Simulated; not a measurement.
# LaGaSi (I4_1md): equation of state

The task here is to estimate one member of a computed series from the others.

Computed with an electronic-structure code (DFT r²SCAN, scalar-relativistic, plane waves, PAW, unless a step's input says otherwise).

### The system as given

Symmetry: I4_1md, No. 109, tetragonal system. Conventional cell: a = 4.329 Å, b = 4.329 Å, c = 14.362 Å, α = 90.00°, β = 90.00°, γ = 90.00°. La (site symmetry 2mm) is surrounded by 6 Si at 3.22 to 3.29 Å and 6 Ga at 3.23 to 3.28 Å. Ga (site symmetry 2mm) is surrounded by 3 Si at 2.40 to 2.47 Å. Around Si (site symmetry 2mm) lie 3 Ga at 2.40 to 2.47 Å and 6 La at 3.22 to 3.29 Å.

Structure file:

```xyz
6
Lattice="-2.1644 2.1644 7.1812 2.1644 -2.1644 7.1812 2.1644 2.1644 -7.1812" Properties=species:S:1:pos:R:3 pbc="T T T"
La    2.1644    0.0000    5.3794
La    0.0000    0.0000    8.9700
Ga    0.0000    2.1644    4.1888
Ga    0.0000    0.0000    0.5982
Si    0.0000    0.0000    2.9988
Si    0.0000    2.1644    6.5894
```

An earlier run at r²SCAN left this cell at 22.427 Å³/atom and 0.03 GPa (14×14×14 mesh).

Volume factors to run: 0.980, 1.020, 0.960, 1.040.

Set-up of the first run:

Contents of input.yaml:

```yaml
crystal:
  lattice:
    - [-2.1498561928, 2.1498561928, 7.1329716372]
    - [2.1498561928, -2.1498561928, 7.1329716372]
    - [2.1498561928, 2.1498561928, -7.1329716372]
  atoms:
    - { symbol: La, position: [0.3745512603, 0.8745512603, 0.5] }
    - { symbol: La, position: [0.6245512603, 0.6245512603, 0.0] }
    - { symbol: Ga, position: [0.7916516594, 0.2916516594, 0.5] }
    - { symbol: Ga, position: [0.0416516594, 0.0416516594, 0.0] }
    - { symbol: Si, position: [0.2087970803, 0.2087970803, 0.0] }
    - { symbol: Si, position: [0.9587970803, 0.4587970803, 0.5] }
basis:
  ecutwfc: 500
  ecutrho_ratio: 4
kpoints:
  mp_grid: { grid: [14, 14, 14] }
hamiltonian:
  xc: r2scan
scf:
  occupations: { method: gaussian, width: 0.05 }
output:
  forces: true
  stress: true
  eigenvalues: true
relax:
  f_tol: 0.01
  max_steps: 40
  cell: { stress_tol: 0.1, fix: [volume] }
```

Launch:

```sh
$ dft run input.yaml --threads 4 --pin off --max-ram 10240MiB --backend cpu --events-out ev --progress --plain --runs-dir out
```

Steps of the session up to this table: Scaling the volume by 0.980; At 1.020 of the relaxed volume; Volume × 0.960; Volume × 1.040.

One table of the session follows, with a row left open; its other results are not shown here.

It belongs to the step «Energy and pressure against volume». 

| volume (Å³/atom) | energy (meV/atom) | pressure (GPa) |
| --- | --- | --- |
| 21.530 | 9.65 | 3.57 |
| 21.979 | ? | ? |
| 22.427 | 0.00 | 0.03 |
| 22.876 | 2.01 | -1.43 |
| 23.324 | 7.87 | -2.72 |

Estimate the missing values for volume (Å³/atom) = 21.979.

Worked estimate for «energy (meV/atom)». A straight line through the neighbours (21.530, 9.65) and (22.427, 0.00) gives 9.65 + (0.00 − 9.65) × (21.979 − 21.530) / (22.427 − 21.530) = 4.82; a parabola fitted to 3 rows on both sides gives 2.54.

**Answer.** energy (meV/atom): 2.35; pressure (GPa): 1.69. In «energy (meV/atom)» the line misses by +2.47 and the parabola by +0.19.

Wall time of the runs with 6 atoms in the input, where recorded: r2SCAN fixed-volume relaxation (4 runs), 7.5 to 9.9 min each; r2SCAN single point, 10 min. They ran on 4 threads of Arm Neoverse N1. This isn't a like-for-like benchmark. The hosts were shared, so the times are rough. The program was a development build.
